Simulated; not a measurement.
# TiH: one candidate structure, part 2 of 2

Aim: relax TiH from this start, MnAs type (Pnma, No. 62), and see where it ends.

DFT PBE, scalar-relativistic, plane waves, PAW. The steps go on from the part before.

**4. Relaxing cell and atoms**

input.yaml reads:

```yaml
crystal:
  lattice:
    - [5.5728608249, 0.0, 0.0]
    - [0.0, 2.7876398242, 0.0]
    - [0.0, 0.0, 4.8056934397]
  atoms:
    - { symbol: Ti, position: [0.8754970197, 0.25, 0.2554345042] }
    - { symbol: Ti, position: [0.6245029803, 0.75, 0.7554345042] }
    - { symbol: Ti, position: [0.3754970197, 0.25, 0.2445654958] }
    - { symbol: Ti, position: [0.1245029803, 0.75, 0.7445654958] }
    - { symbol: H, position: [0.3739005778, 0.25, 0.8299319429] }
    - { symbol: H, position: [0.1260994222, 0.75, 0.3299319429] }
    - { symbol: H, position: [0.8739005778, 0.25, 0.6700680571] }
    - { symbol: H, position: [0.6260994222, 0.75, 0.1700680571] }
basis:
  ecutwfc: 420
kpoints:
  mp_grid: { grid: [8, 14, 8] }
hamiltonian:
  xc: pbe
scf:
  occupations: { method: gaussian, width: 0.1 }
output:
  forces: true
  stress: true
  eigenvalues: true
relax:
  adjacent_minimum: "off"
  f_tol: 0.01
  max_steps: 80
  cell: { stress_tol: 0.05 }
```

The run is started by

```sh
$ dft run input.yaml --threads 1 --pin off --max-ram 2560MiB --backend cpu --events-out ev --progress --plain --runs-dir out
```

Standard output:

```text
Warning: RAYON_NUM_THREADS=1 ignored (pool sized by the plan → 1); use --threads N
Engine: dft, aarch64-unknown-linux-gnu
Pseudopotentials: kind: paw
Pseudopotential: Ti, paw, valence charge 12, recommended cutoff 420 eV (normal), Ti.paw
Pseudopotential: H, paw, valence charge 1, recommended cutoff 420 eV (normal), H.paw
Functional definition: PBE
  parameter kappa = 0.804
  parameter beta = 0.06672455060314922
  exchange = pbe_x(kappa = kappa, mu = beta*pi^2/3)
  correlation = pbe_c(beta = beta)
Crystal: 8 atoms, lattice volume = 74.657 Å³
Basis set: ecut = 420 eV, 1503 PW (Γ), exchange–correlation on 80×40×72 points (8 copies of the dense FFT grid, shifted against one another)
Bands: 34, of which v1, the nominal top of the filled ones, is band 26 counted from 1 (25 counted from 0)
Symmetry: 8 space group operations
Space group: Pnma (ITA 62), of the structure as read, at distance tolerance 4.2e-5 Å
k-points: 200 of 896
Non-local potential: Ti, projectors of the file, l = 0: 3, l = 1: 2, l = 2: 3, l = 3: 1
Non-local potential: H, projectors of the file, l = 0: 2, l = 1: 1
PAW form: soft (Blöchl's): semilocal exchange-correlation on the pseudo side does not see the compensation charge
PAW one-centre angular grid: Ti, 590 points (default); XC on 64 Gauss nodes
PAW one-centre angular grid: H, 110 points (default); XC on 64 Gauss nodes
Initial density: superposition of atomic densities (neutral atoms: chi_scale 0, normalization atom), corrected by the library's trained network
Initial wavefunctions: pseudopotential atomic-orbital guess
Functional: x = pbe(κ = 0.804, μ = 0.2195149727645171), c = pbe(β = 0.06672455060314922)
SCF iter   1: F=—  HF=-10064.830247 eV  |F-HF|=—  |Δ(HF+E_count)|=         —  Δρ=3.46e-3  dr2=3.17e-3  ethr=1.77e-3  ⟨swp⟩=4.2  Hψ=25796  notcnv=0
preconditioner: auto → Kerker (q_TF=auto, 2.569 Å⁻¹)  [metal: Δε(μ)=0.002 eV  Ē_g=4.691 eV  σ=0.100 eV  W_gap=0.01  n_scr=16 (ndim 8)  ℏωp=19.2 eV  f_vac=0.000  D(μ)=6.82/eV (n_scr^D=78)]
SCF iter   2: F=—  HF=-10064.831633 eV  |F-HF|=—  |Δ(HF+E_count)|=   1.39e-3  Δρ=1.93e-3  dr2=1.10e-3  ethr=6.09e-6  ⟨swp⟩=1.2  Hψ=8470  notcnv=0
SCF iter   3: F=—  HF=-10064.832547 eV  |F-HF|=—  |Δ(HF+E_count)|=   9.14e-4  Δρ=3.21e-4  dr2=5.06e-5  ethr=2.11e-6  ⟨swp⟩=2.0  Hψ=8353  notcnv=0
SCF iter   4: F=—  HF=-10064.832399 eV  |F-HF|=—  |Δ(HF+E_count)|=   1.48e-4  Δρ=5.90e-5  dr2=1.69e-6  ethr=9.73e-8  ⟨swp⟩=2.0  Hψ=7374  notcnv=0
SCF iter   5: F=—  HF=-10064.832400 eV  |F-HF|=—  |Δ(HF+E_count)|=   2.15e-7  Δρ=1.96e-5  dr2=1.74e-7  ethr=3.25e-9  ⟨swp⟩=2.0  Hψ=10817  notcnv=0
SCF iter   6: F=-10064.832400 eV  HF=-10064.832400 eV  |F-HF|=2.48e-9  |Δ(HF+E_count)|=   3.89e-8  Δρ=4.00e-6  dr2=6.30e-9  ethr=1.92e-10  ⟨swp⟩=7.7  Hψ=25867  notcnv=0
SCF 1 converged in 6 iterations: F = -10064.832400 eV  dr2 = 6.30e-9
relax step   1: F+E_penalty+E_count = -10064.83239954 eV  Δ(F+E_penalty+E_count) = +0.000e0 eV  max|allowed force component| = 3.224e-2 eV/Å  Δτ_max = 0.0000 Å  P = -0.110 GPa  Ω = 74.657 Å³  (6 SCF iters, dr2 threshold 1.00e-7 eV, accepted)
Crystal: 8 atoms, lattice volume = 74.582 Å³
Basis set: ecut = 420 eV, 1479 PW (Γ), exchange–correlation on 80×40×72 points (8 copies of the dense FFT grid, shifted against one another)
Initial density: handed on by an earlier stage of this run
Initial wavefunctions: those handed on with the density
iter 1 solved again at ethr=2.37e-6 eV; its pass at ethr=3.10e-3 eV (dr2=1.23e-3 eV) is discarded
SCF iter   1: F=—  HF=-10064.833833 eV  |F-HF|=—  |Δ(HF+E_count)|=         —  Δρ=1.44e-3  dr2=1.33e-3  ethr=2.37e-6  ⟨swp⟩=2.0  Hψ=33660  notcnv=0
preconditioner: auto → Kerker (q_TF=auto, 2.569 Å⁻¹)  [metal: Δε(μ)=0.008 eV  Ē_g=4.699 eV  σ=0.100 eV  W_gap=0.04  n_scr=16 (ndim 8)  ℏωp=19.2 eV  f_vac=0.000  D(μ)=6.78/eV (n_scr^D=74)]
SCF iter   2: F=—  HF=-10064.833625 eV  |F-HF|=—  |Δ(HF+E_count)|=   2.07e-4  Δρ=7.82e-4  dr2=4.77e-4  ethr=2.37e-6  ⟨swp⟩=1.0  Hψ=6800  notcnv=0
SCF iter   3: F=—  HF=-10064.833341 eV  |F-HF|=—  |Δ(HF+E_count)|=   2.85e-4  Δρ=1.27e-4  dr2=2.11e-5  ethr=9.17e-7  ⟨swp⟩=2.2  Hψ=8441  notcnv=0
iter 4 did not close the SCF: its close was put off for the readings that it lacked (scf_convergence_deferred on its scf_iter line)
SCF iter   4: F=-10064.833334 eV  HF=-10064.833334 eV  |F-HF|=1.67e-7  |Δ(HF+E_count)|=   6.48e-6  Δρ=3.65e-5  dr2=6.25e-7  ethr=4.06e-8  ⟨swp⟩=2.0  Hψ=8491  notcnv=0
iter 5 did not close the SCF: its close was put off for the readings that it lacked (scf_convergence_deferred on its scf_iter line)
SCF iter   5: F=-10064.833334 eV  HF=-10064.833334 eV  |F-HF|=3.43e-8  |Δ(HF+E_count)|=   1.31e-8  Δρ=9.52e-6  dr2=4.61e-8  ethr=1.20e-9  ⟨swp⟩=2.7  Hψ=12158  notcnv=0
SCF iter   6: F=-10064.833334 eV  HF=-10064.833334 eV  |F-HF|=2.18e-10  |Δ(HF+E_count)|=   1.26e-8  Δρ=2.19e-6  dr2=2.81e-9  ethr=8.87e-11  ⟨swp⟩=2.6  Hψ=20708  notcnv=0
SCF 2 converged in 6 iterations: F = -10064.833334 eV  dr2 = 2.81e-9
relax step   2: F+E_penalty+E_count = -10064.83333426 eV  Δ(F+E_penalty+E_count) = -9.347e-4 eV  max|allowed force component| = 1.741e-2 eV/Å  Δτ_max = 0.0073 Å  P = -0.035 GPa  Ω = 74.582 Å³  energy of the carried Pulay correction = +5.839e-5 eV  (6 SCF iters, dr2 threshold 8.00e-7 eV, accepted)
Crystal: 8 atoms, lattice volume = 74.617 Å³
iter 1 solved again at ethr=3.88e-7 eV; its pass at ethr=3.10e-3 eV (dr2=2.02e-4 eV) is discarded
SCF iter   1: F=—  HF=-10064.833582 eV  |F-HF|=—  |Δ(HF+E_count)|=         —  Δρ=9.04e-4  dr2=2.08e-4  ethr=3.88e-7  ⟨swp⟩=2.5  Hψ=32657  notcnv=0
preconditioner: auto → Kerker (q_TF=auto, 2.569 Å⁻¹)  [metal: Δε(μ)=0.001 eV  Ē_g=4.702 eV  σ=0.100 eV  W_gap=0.01  n_scr=16 (ndim 8)  ℏωp=19.2 eV  f_vac=0.000  D(μ)=6.81/eV (n_scr^D=74)]
SCF iter   2: F=—  HF=-10064.833587 eV  |F-HF|=—  |Δ(HF+E_count)|=   4.78e-6  Δρ=4.84e-4  dr2=6.35e-5  ethr=3.88e-7  ⟨swp⟩=1.0  Hψ=6800  notcnv=0
SCF iter   3: F=—  HF=-10064.833425 eV  |F-HF|=—  |Δ(HF+E_count)|=   1.62e-4  Δρ=5.98e-5  dr2=2.37e-6  ethr=1.22e-7  ⟨swp⟩=2.7  Hψ=11078  notcnv=0
SCF iter   4: F=—  HF=-10064.833422 eV  |F-HF|=—  |Δ(HF+E_count)|=   3.17e-6  Δρ=1.71e-5  dr2=1.33e-7  ethr=4.56e-9  ⟨swp⟩=2.7  Hψ=10710  notcnv=0
iter 5 did not close the SCF: its close was put off for the readings that it lacked (scf_convergence_deferred on its scf_iter line)
SCF iter   5: F=-10064.833422 eV  HF=-10064.833422 eV  |F-HF|=1.74e-9  |Δ(HF+E_count)|=  1.58e-10  Δρ=2.40e-6  dr2=3.22e-9  ethr=2.56e-10  ⟨swp⟩=2.2  Hψ=9169  notcnv=0
SCF iter   6: F=-10064.833422 eV  HF=-10064.833422 eV  |F-HF|=3.46e-11  |Δ(HF+E_count)|=  4.62e-10  Δρ=7.77e-7  dr2=2.63e-10  ethr=6.19e-12  ⟨swp⟩=2.2  Hψ=20673  notcnv=0
SCF 3 converged in 6 iterations: F = -10064.833422 eV  dr2 = 2.63e-10
relax step   3: F+E_penalty+E_count = -10064.83342231 eV  Δ(F+E_penalty+E_count) = -8.805e-5 eV  max|allowed force component| = 1.267e-2 eV/Å  Δτ_max = 0.0053 Å  P = -0.055 GPa  Ω = 74.617 Å³  energy of the carried Pulay correction = +3.116e-5 eV  (6 SCF iters, dr2 threshold 3.90e-8 eV, accepted)
Crystal: 8 atoms, lattice volume = 74.588 Å³
Basis set: ecut = 420 eV, 1471 PW (Γ), exchange–correlation on 80×40×72 points (8 copies of the dense FFT grid, shifted against one another)
iter 1 solved again at ethr=1.56e-7 eV; its pass at ethr=3.10e-3 eV (dr2=8.11e-5 eV) is discarded
SCF iter   1: F=—  HF=-10064.833709 eV  |F-HF|=—  |Δ(HF+E_count)|=         —  Δρ=5.37e-4  dr2=8.35e-5  ethr=1.56e-7  ⟨swp⟩=2.0  Hψ=29547  notcnv=0
preconditioner: auto → Kerker (q_TF=auto, 2.569 Å⁻¹)  [metal: Δε(μ)=0.005 eV  Ē_g=4.704 eV  σ=0.100 eV  W_gap=0.03  n_scr=16 (ndim 8)  ℏωp=19.2 eV  f_vac=0.000  D(μ)=6.81/eV (n_scr^D=74)]
SCF iter   2: F=—  HF=-10064.833544 eV  |F-HF|=—  |Δ(HF+E_count)|=   1.66e-4  Δρ=3.02e-4  dr2=2.86e-5  ethr=1.56e-7  ⟨swp⟩=1.0  Hψ=6800  notcnv=0
SCF iter   3: F=—  HF=-10064.833536 eV  |F-HF|=—  |Δ(HF+E_count)|=   7.37e-6  Δρ=2.83e-5  dr2=4.93e-7  ethr=5.51e-8  ⟨swp⟩=2.9  Hψ=11191  notcnv=0
iter 4 did not close the SCF: its close was put off for the readings that it lacked (scf_convergence_deferred on its scf_iter line)
SCF iter   4: F=-10064.833536 eV  HF=-10064.833536 eV  |F-HF|=7.39e-10  |Δ(HF+E_count)|=   4.97e-8  Δρ=9.10e-6  dr2=3.23e-8  ethr=9.47e-10  ⟨swp⟩=2.3  Hψ=8199  notcnv=0
iter 5 did not close the SCF: its close was put off for the readings that it lacked (scf_convergence_deferred on its scf_iter line)
SCF iter   5: F=-10064.833536 eV  HF=-10064.833536 eV  |F-HF|=9.55e-10  |Δ(HF+E_count)|=   4.82e-9  Δρ=1.82e-6  dr2=1.72e-9  ethr=6.22e-11  ⟨swp⟩=2.0  Hψ=8838  notcnv=0
SCF iter   6: F=-10064.833536 eV  HF=-10064.833536 eV  |F-HF|=9.09e-12  |Δ(HF+E_count)|=  3.17e-10  Δρ=5.43e-7  dr2=1.38e-10  ethr=3.31e-12  ⟨swp⟩=2.1  Hψ=20029  notcnv=0
SCF 4 converged in 6 iterations: F = -10064.833536 eV  dr2 = 1.38e-10
relax step   4: F+E_penalty+E_count = -10064.83353640 eV  Δ(F+E_penalty+E_count) = -1.141e-4 eV  max|allowed force component| = 2.357e-3 eV/Å  Δτ_max = 0.0045 Å  P = +0.010 GPa  Ω = 74.588 Å³  energy of the carried Pulay correction = +5.421e-5 eV  (6 SCF iters, dr2 threshold 3.35e-8 eV, accepted)
Initial wavefunctions: pseudopotential atomic-orbital guess (no wavefunctions were taken with the density)
iter 1 solved again at ethr=1.32e-8 eV; its pass at ethr=3.10e-3 eV (dr2=6.85e-6 eV) is discarded
SCF iter   1: F=—  HF=-10064.833652 eV  |F-HF|=—  |Δ(HF+E_count)|=         —  Δρ=5.25e-5  dr2=5.32e-8  ethr=1.32e-8  ⟨swp⟩=3.3  Hψ=41367  notcnv=0
SCF iter   2: F=—  HF=-10064.833486 eV  |F-HF|=—  |Δ(HF+E_count)|=   1.67e-4  Δρ=2.67e-5  dr2=1.41e-8  ethr=1.02e-10  ⟨swp⟩=2.0  Hψ=12104  notcnv=0
SCF iter   3: F=—  HF=-10064.833487 eV  |F-HF|=—  |Δ(HF+E_count)|=   1.48e-6  Δρ=9.10e-7  dr2=1.07e-10  ethr=2.71e-11  ⟨swp⟩=2.0  Hψ=7723  notcnv=0
iter 4 did not close the SCF: its close was put off for the readings that it lacked (scf_convergence_deferred on its scf_iter line)
SCF iter   4: F=-10064.833487 eV  HF=-10064.833487 eV  |F-HF|=5.09e-11  |Δ(HF+E_count)|=  6.26e-10  Δρ=3.34e-7  dr2=1.67e-11  ethr=1.00e-12  ⟨swp⟩=1.0  Hψ=6800  notcnv=0
iter 5 did not close the SCF: its close was put off for the readings that it lacked (scf_convergence_deferred on its scf_iter line)
SCF iter   5: F=-10064.833487 eV  HF=-10064.833487 eV  |F-HF|=3.64e-12  |Δ(HF+E_count)|=  4.73e-11  Δρ=1.04e-7  dr2=2.82e-12  ethr=1.00e-12  ⟨swp⟩=1.0  Hψ=6800  notcnv=0
iter 6 did not close the SCF: its close was put off for the readings that it lacked (scf_convergence_deferred on its scf_iter line)
SCF iter   6: F=-10064.833487 eV  HF=-10064.833487 eV  |F-HF|=0.00e0  |Δ(HF+E_count)|=  7.28e-12  Δρ=2.77e-8  dr2=2.43e-13  ethr=1.00e-12  ⟨swp⟩=1.0  Hψ=6800  notcnv=0
iter 7 did not close the SCF: its close was put off for the readings that it lacked (scf_convergence_deferred on its scf_iter line)
SCF iter   7: F=-10064.833487 eV  HF=-10064.833487 eV  |F-HF|=0.00e0  |Δ(HF+E_count)|=    0.00e0  Δρ=7.31e-9  dr2=2.76e-14  ethr=1.00e-12  ⟨swp⟩=1.0  Hψ=6800  notcnv=0
SCF iter   8: F=-10064.833487 eV  HF=-10064.833487 eV  |F-HF|=1.82e-12  |Δ(HF+E_count)|=    0.00e0  Δρ=1.61e-9  dr2=8.44e-16  ethr=1.00e-12  ⟨swp⟩=1.2  Hψ=14515  notcnv=0
SCF 5 converged in 8 iterations: F = -10064.833487 eV  dr2 = 8.44e-16
relax step   5: F+E_penalty+E_count = -10064.83348719 eV  Δ(F+E_penalty+E_count) = +4.921e-5 eV  max|allowed force component| = 2.384e-3 eV/Å  Δτ_max = 0.0000 Å  P = +0.010 GPa  Ω = 74.588 Å³  stress off target by 3.45e-2 GPa  SCF on the basis re-selected at this cell (its energy is not comparable with the rows above)  (8 SCF iters)
basis re-selected at this cell: Δ(F+E_penalty+E_count) = +4.921e-5 eV, ΔP = -0.000 GPa vs the last step (what re-selecting the basis moved, of the pressure what is left beyond the Pulay correction that the steps carried, after the strain that the cell walked since its last selection, with what the two solves' SCF thresholds leave and, on support functions, any second-order correction that the steps lacked; it is no measure of the basis error at this ecutwfc). This SCF's stress stands 3.45e-2 GPa from its target on what of the cell is left free (relax.cell.stress_tol is 5.00e-2 GPa) and its largest allowed force component is 2.38e-3 eV/Å (relax.f_tol is 1.00e-2 eV/Å): within both
SCF converged after 8 iterations
Free energy (F): -10064.833487 eV
Harris-Foulkes:  -10064.833487 eV  (|F-HF|=1.82e-12)
Internal energy: -10064.799444 eV  (E = F + TS)
E sigma→0 (E₀):  -10064.816466 eV
Entropy (-TS):   -0.034043 eV (-4.255 meV/atom)
Fermi energy:    13.232413 eV
--- Per-component energies (eV) ---
  E_band       = -616.031484
  E_kinetic    = 1153.799685
  E_local      = -3277.566050  (includes V_loc(G=0)·N_el)
  E_nonlocal   = 39.551514
  E_hartree    = 1348.662802
  E_xc         = -430.148924
  E_vxc        = -540.291243  (∫ρ·V_xc dr)
  E_paw        = -4194.290488  (= ΣΔE_a)
  E_vpaw       = -688.846820  (= ΣTr[D̂ρ^β])
  E_aug_tail   = -0.004175  (compensation charges beyond the density's cutoff)
  E_ewald      = -4704.803808
  E_smearing   = -0.034043  (= −TS)
  E_closure    = 0.000000  (closes the sum)
  Σ components = -10064.833487   (vs F -10064.833487, Δ=0.00e0)
--- Forces (eV/Å), atoms counted from 1 ---
  atom   1  Ti     0.00056707     0.00000000    -0.00063250
  atom   2  Ti    -0.00056707     0.00000000    -0.00063250
  atom   3  Ti     0.00056707     0.00000000     0.00063250
  atom   4  Ti    -0.00056707     0.00000000     0.00063250
  atom   5  H      0.00194258     0.00000000    -0.00238436
  atom   6  H     -0.00194258     0.00000000    -0.00238436
  atom   7  H      0.00194258     0.00000000     0.00238436
  atom   8  H     -0.00194258     0.00000000     0.00238436
  max |Σ_I F_I| component: 3.32e-19 eV/Å
--- Stress (GPa, compression-positive) ---
        0.003675       0.000000       0.000000
        0.000000      -0.008636      -0.000000
        0.000000      -0.000000       0.034507
  P = ⅓ Tr σ = 0.0098 GPa (0.098 kbar)
--- Band table (eV; the first three rows and the last of 200) ---
  k-point 0: bands = ["-43.4015", "-43.3247", "-43.2897", "-43.2882", "-19.9729", "-19.9412", "-19.8368", "-19.5910", "-19.5788", "-19.4232", "-19.4194", "-19.3904", "-19.3255", "-19.3196", "-19.3179", "-19.3040", "3.8515", "6.4234", "7.4100", "7.7551", "11.6481", "11.8142", "11.9124", "11.9957", "12.1407", "12.9920", "13.0319", "14.0742", "14.4476", "14.6648", "14.6889", "14.8640", "15.8405", "15.8859"]
  k-point 1: bands = ["-43.3986", "-43.3276", "-43.2895", "-43.2883", "-19.9762", "-19.9512", "-19.8270", "-19.5805", "-19.5692", "-19.4407", "-19.4158", "-19.3871", "-19.3294", "-19.3193", "-19.3179", "-19.3074", "3.9480", "6.3138", "7.5242", "7.8104", "11.3635", "11.4583", "11.7384", "12.4076", "12.4088", "12.9341", "12.9423", "13.9467", "14.4580", "14.6295", "14.7239", "14.8558", "15.9142", "15.9584"]
  k-point 2: bands = ["-43.3904", "-43.3361", "-43.2893", "-43.2883", "-19.9872", "-19.9735", "-19.7910", "-19.5571", "-19.5482", "-19.4900", "-19.4058", "-19.3778", "-19.3398", "-19.3189", "-19.3180", "-19.3171", "4.2245", "6.0315", "7.7898", "7.9595", "10.8202", "10.9558", "11.8554", "12.6588", "12.7185", "12.7753", "12.7850", "13.6327", "14.4371", "14.5079", "14.8987", "14.9356", "16.0697", "16.1110"]
  k-point 199: bands = ["-43.2569", "-43.2569", "-43.2569", "-43.2569", "-19.9256", "-19.9256", "-19.9256", "-19.9256", "-19.5839", "-19.5839", "-19.5839", "-19.5839", "-19.5073", "-19.5073", "-19.5073", "-19.5073", "7.4536", "7.4536", "7.4536", "7.4536", "11.4584", "11.4584", "11.4584", "11.4584", "13.6774", "13.6774", "13.6774", "13.6774", "14.2040", "14.2040", "14.2040", "14.2040", "16.3399", "16.3399"]
--- Relaxed structure (4 steps of the walk, 4 accepted, 1 SCFs on fresh bases) ---
  F+E_penalty+E_count = -10064.83348719 eV   max|allowed force component| = 2.384e-3 eV/Å   (the final SCF, on the basis selected at the relaxed cell)
  cell:  # Å, volume = 74.5877 Å³
    - [5.549636581371706, 0.0, 0.0]
    - [0.0, 2.786246832322049, 0.0]
    - [0.0, 0.0, 4.823733581964869]
  atoms:
    - { symbol: Ti, position: [0.8756686829572459, 0.25, 0.2545015689129188] }
    - { symbol: Ti, position: [0.6243313170427541, 0.75, 0.7545015689129189] }
    - { symbol: Ti, position: [0.37566868295724604, 0.25, 0.2454984310870813] }
    - { symbol: Ti, position: [0.12433131704275403, 0.75, 0.7454984310870815] }
    - { symbol: H, position: [0.3737811507389229, 0.25, 0.8313629381939036] }
    - { symbol: H, position: [0.1262188492610772, 0.75, 0.33136293819390333] }
    - { symbol: H, position: [0.8737811507389229, 0.25, 0.6686370618060968] }
    - { symbol: H, position: [0.6262188492610773, 0.75, 0.16863706180609672] }
```

Run time: 2.3 min. Hardware: 1 thread of Arm Neoverse V2, shared host; peak memory 0.62 GiB.

The steps of the relaxation:

| step | E - E(step 1) (eV/cell) | largest force component (eV/Å) | pressure (GPa) | volume (Å³) |
| --- | --- | --- | --- | --- |
| 1 | 0.0000 | 0.0322 | -0.11 | 74.66 |
| 2 | -0.0009 | 0.0174 | -0.03 | 74.58 |
| 3 | -0.0010 | 0.0127 | -0.06 | 74.62 |
| 4 | -0.0011 | 0.0024 | 0.01 | 74.59 |
| 5 | -0.0011 | 0.0024 | 0.01 | 74.59 |

Step 1 is the start. Step 5 repeats the geometry before it on a plane-wave basis chosen anew for that cell, so its energy need not be comparable with the rows above.

|  | before | after | change |
| --- | --- | --- | --- |
| a (Å) | 5.573 | 5.550 | -0.4 % |
| b (Å) | 2.788 | 2.786 | 0.0 % |
| c (Å) | 4.806 | 4.824 | +0.4 % |
| volume (Å³/atom) | 9.33 | 9.32 | -0.1 % |
| shortest distance (Å) | 1.993 | 1.998 | +0.3 % |
| space group (0.01 Å) | Pnma | Pnma | same |

The run keeps the 8 symmetry operations of the start, so it could not have lowered the symmetry.

**5. Results**

What follows sums up all 2 parts. Changes of volume or cell count from the first structure of part 1.

Formation energies count from the elements, computed with the same settings in runs not shown here.

| quantity | value |
| --- | --- |
| cell | a = 5.550 Å, b = 2.786 Å, c = 4.824 Å, α = 90.00°, β = 90.00°, γ = 90.00° |
| space group | Pnma (No. 62) |
| volume | 9.32 Å³/atom |
| gap on the mesh | none (metal) |
| formation energy from the elements | -0.333 eV/atom |

What this shows: The space group stayed Pnma, and from the first guess the volume went from 9.84 to 9.32 Å³/atom. With -0.33 eV/atom it lies under the elements, which doesn't yet make it stable against other compounds of them.
